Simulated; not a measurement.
# SiS2F6 (element-swapped structure): how the settings move a single-point run, part 2 of 2

How sensitive is a single-point run of SiS2F6 (element-swapped structure) to its settings? A reference run comes first, then four runs with altered input.

Reference level DFT PBE, plane waves, PAW, scalar-relativistic, no spin polarisation. Earlier steps stand in the parts before.

### 5 Changed: xc_grid 4

input.yaml

```yaml
crystal:
  lattice:
    - [6.319636, 0.0, 0.0]
    - [-3.159818, 5.472969, 0.0]
    - [0.0, 0.0, 5.233448]
  atoms:
    - { symbol: Si, position: [0.0, 0.0, 0.0] }
    - { symbol: F, position: [0.136, 0.864, 0.2] }
    - { symbol: F, position: [0.136, 0.272, 0.2] }
    - { symbol: F, position: [0.728, 0.864, 0.2] }
    - { symbol: F, position: [0.864, 0.136, 0.8] }
    - { symbol: F, position: [0.272, 0.136, 0.8] }
    - { symbol: F, position: [0.864, 0.728, 0.8] }
    - { symbol: S, position: [0.33333, 0.66667, 0.25] }
    - { symbol: S, position: [0.66667, 0.33333, 0.75] }
  symmetry: { tolerance: 0.0003 }
kpoints:
  mp_grid: { grid: [4, 4, 4], shift: [0, 0, 0] }
magnetization:
  spin_polarized: false
scf:
  occupations: { method: cold, width: 0.2317 }
hamiltonian:
  pseudopotentials: { kind: paw }
  xc: pbe
basis:
  ecutwfc: 420
  xc_grid: 4
output:
  forces: true
  stress: true
  eigenvalues: true
```

Command:

```console
$ dft run input.yaml --threads 1 --pin off --max-ram 2560MiB --backend cpu --events-out ev --progress --plain --runs-dir out
```

The program printed, shortened:

```text
Warning: the atoms were moved onto the symmetric positions of the space group found under crystal.symmetry.tolerance 3.0e-4 (fractional; no operation is sought that the atoms, as they stand in a round, miss by more than twice it, and no atom is moved by as much as it), and the run uses [...]
Warning: RAYON_NUM_THREADS=1 ignored (pool sized by the plan → 1); use --threads N
[...]
Pseudopotentials: kind: paw
Pseudopotential: Si, paw, valence charge 4, recommended cutoff 420 eV (normal), Si.paw
Pseudopotential: F, paw, valence charge 7, recommended cutoff 420 eV (normal), F.paw
Pseudopotential: S, paw, valence charge 6, recommended cutoff 420 eV (normal), S.paw
Functional definition: PBE
[...]
Crystal: 9 atoms, lattice volume = 181.010 Å³
Basis set: ecut = 420 eV, 3557 PW (Γ), exchange–correlation on 180×180×144 points (64 copies of the dense FFT grid, shifted against one another)
Bands: 38, of which v1, the nominal top of the filled ones, is band 29 counted from 1 (28 counted from 0)
Symmetry: 12 space group operations
[...]
SCF converged after 8 iterations
Stability not checked: this state was not tested for a lower state beside it, because cold or Methfessel-Paxton smearing, or corrected tetrahedra, fill the levels in a way that the test cannot read (fill_not_monotonic; see scf.lower_state_search)
Free energy (F): -7284.576533 eV
[...]
E sigma→0 (E₀):  -7284.574729 eV
Entropy (-TS):   -0.005413 eV (-0.601 meV/atom)
Fermi energy:    0.308594 eV
[...]
--- Forces (eV/Å), atoms counted from 1 ---
  atom   1  Si    -0.00000000    -0.00000000     0.00000000
  atom   2  F     -1.05199285     0.60736835    -0.46413368
  atom   3  F     -0.00000000    -1.21473671    -0.46413368
  atom   4  F      1.05199285     0.60736835    -0.46413368
  atom   5  F      1.05199285    -0.60736835     0.46413368
  atom   6  F     -1.05199285    -0.60736835     0.46413368
  atom   7  F      0.00000000     1.21473671     0.46413368
  atom   8  S     -0.00000000    -0.00000000    -0.82167563
[...]
--- Stress (GPa, compression-positive) ---
       -6.505772       0.000000      -0.000000
        0.000000      -6.505772      -0.000000
       -0.000000      -0.000000      -4.455896
  P = ⅓ Tr σ = -5.8225 GPa (-58.225 kbar)
--- Band table (eV; the first three rows and the last of 13) ---
[...]
```

Wall time 3.3 s (1 thread of Intel Xeon 6975P-C (Granite Rapids), shared host); peak memory 0.67 GiB.

Changing the numerical grids hardly moves the energy: 0.0 meV/atom.

### 6 Variant: xc rpbe

input.yaml

```yaml
crystal:
  lattice:
    - [6.319636, 0.0, 0.0]
    - [-3.159818, 5.472969, 0.0]
    - [0.0, 0.0, 5.233448]
  atoms:
    - { symbol: Si, position: [0.0, 0.0, 0.0] }
    - { symbol: F, position: [0.136, 0.864, 0.2] }
    - { symbol: F, position: [0.136, 0.272, 0.2] }
    - { symbol: F, position: [0.728, 0.864, 0.2] }
    - { symbol: F, position: [0.864, 0.136, 0.8] }
    - { symbol: F, position: [0.272, 0.136, 0.8] }
    - { symbol: F, position: [0.864, 0.728, 0.8] }
    - { symbol: S, position: [0.33333, 0.66667, 0.25] }
    - { symbol: S, position: [0.66667, 0.33333, 0.75] }
  symmetry: { tolerance: 0.0003 }
kpoints:
  mp_grid: { grid: [4, 4, 4], shift: [0, 0, 0] }
magnetization:
  spin_polarized: false
scf:
  occupations: { method: cold, width: 0.2317 }
hamiltonian:
  pseudopotentials: { kind: paw }
  xc: rpbe
basis:
  ecutwfc: 420
output:
  forces: true
  stress: true
  eigenvalues: true
```

Command:

```console
$ dft run input.yaml --threads 1 --pin off --max-ram 2560MiB --backend cpu --events-out ev --progress --plain --runs-dir out
```

The program printed, shortened:

```text
Warning: the atoms were moved onto the symmetric positions of the space group found under crystal.symmetry.tolerance 3.0e-4 (fractional; no operation is sought that the atoms, as they stand in a round, miss by more than twice it, and no atom is moved by as much as it), and the run uses [...]
Warning: RAYON_NUM_THREADS=1 ignored (pool sized by the plan → 1); use --threads N
[...]
Pseudopotentials: kind: paw
Pseudopotential: Si, paw, valence charge 4, recommended cutoff 420 eV (normal), Si.paw
Pseudopotential: F, paw, valence charge 7, recommended cutoff 420 eV (normal), F.paw
Pseudopotential: S, paw, valence charge 6, recommended cutoff 420 eV (normal), S.paw
Functional definition: RPBE
[...]
Crystal: 9 atoms, lattice volume = 181.010 Å³
Basis set: ecut = 420 eV, 3557 PW (Γ), exchange–correlation on 90×90×72 points (8 copies of the dense FFT grid, shifted against one another)
Bands: 38, of which v1, the nominal top of the filled ones, is band 29 counted from 1 (28 counted from 0)
Symmetry: 12 space group operations
[...]
SCF converged after 7 iterations
Stability not checked: this state was not tested for a lower state beside it, because cold or Methfessel-Paxton smearing, or corrected tetrahedra, fill the levels in a way that the test cannot read (fill_not_monotonic; see scf.lower_state_search)
Free energy (F): -7307.262432 eV
[...]
E sigma→0 (E₀):  -7307.254282 eV
Entropy (-TS):   -0.024450 eV (-2.717 meV/atom)
Fermi energy:    0.460406 eV
[...]
--- Forces (eV/Å), atoms counted from 1 ---
  atom   1  Si    -0.00000000     0.00000000     0.00000000
  atom   2  F     -1.03385164     0.59689452    -0.36279977
  atom   3  F     -0.00000000    -1.19378905    -0.36279977
  atom   4  F      1.03385164     0.59689452    -0.36279977
  atom   5  F      1.03385164    -0.59689452     0.36279977
  atom   6  F     -1.03385164    -0.59689452     0.36279977
  atom   7  F      0.00000000     1.19378905     0.36279977
  atom   8  S     -0.00000000    -0.00000000    -0.74940998
[...]
--- Stress (GPa, compression-positive) ---
       -4.346619      -0.000000      -0.000000
       -0.000000      -4.346619      -0.000000
       -0.000000      -0.000000      -3.178678
  P = ⅓ Tr σ = -3.9573 GPa (-39.573 kbar)
--- Band table (eV; the first three rows and the last of 13) ---
[...]
```

Run time: 2.9 s. Hardware: 1 thread of Intel Xeon 6975P-C (Granite Rapids), shared host; peak memory 0.45 GiB.

Total energies don't compare across a change of functional; the pressure goes from -5.8 to -4.0 GPa and the largest force goes from 1.30 to 1.25 eV/Å. At this fixed cell a higher pressure means that this functional prefers a larger volume than the reference.

### 7 Comparison

This closing draws on all 2 parts.

```
                                              run     ending        energy change  pressure (GPa)  gap (eV)  force (eV/Å)  cycles   time
                                        reference  converged                    0            -5.8      0.00          1.30       8  2.8 s
               1: occupations.width 0.05, xc rpbe  converged       not comparable            -3.9      0.00          1.22       8  2.9 s
2: occupations.method tetrahedron, width left out  converged  +2.3 meV/atom (σ→0)            -5.7      0.00          1.28       8  2.6 s
                                     3: xc_grid 4  converged         0.0 meV/atom            -5.8      0.00          1.30       8  3.3 s
                                       4: xc rpbe  converged       not comparable            -4.0      0.00          1.25       7  2.9 s
```

Residual by cycle in the longest SCF loop of each run; runs are numbered as in the table. The quantity is the density residual dr2, in eV.

```
cycle  reference    run 1    run 2    run 3    run 4
    1     0.0472    0.056   0.0447   0.0472   0.0571
    2    0.00632  0.00561    0.017  0.00632  0.00427
    3    0.00157  0.00205  0.00143  0.00157  0.00187
    4     8.4e-4   6.2e-4   0.0013   8.4e-4   4.4e-4
    5     7.2e-5   2.0e-4   4.6e-5   7.2e-5   9.5e-5
    6     2.7e-6   1.0e-5   1.3e-6   2.8e-6   3.5e-6
    7     1.8e-7   9.2e-7   1.2e-7   1.9e-7   7.3e-8
    8     6.0e-9   3.6e-8   2.8e-9   5.9e-9        -
```

**Reading.** The pressure spans -5.8 to -3.9 GPa over the reference and the converged variants.

Caveats on the reference run: its mesh is coarse for a cell with so small a gap or none; the structure is made up and not relaxed.
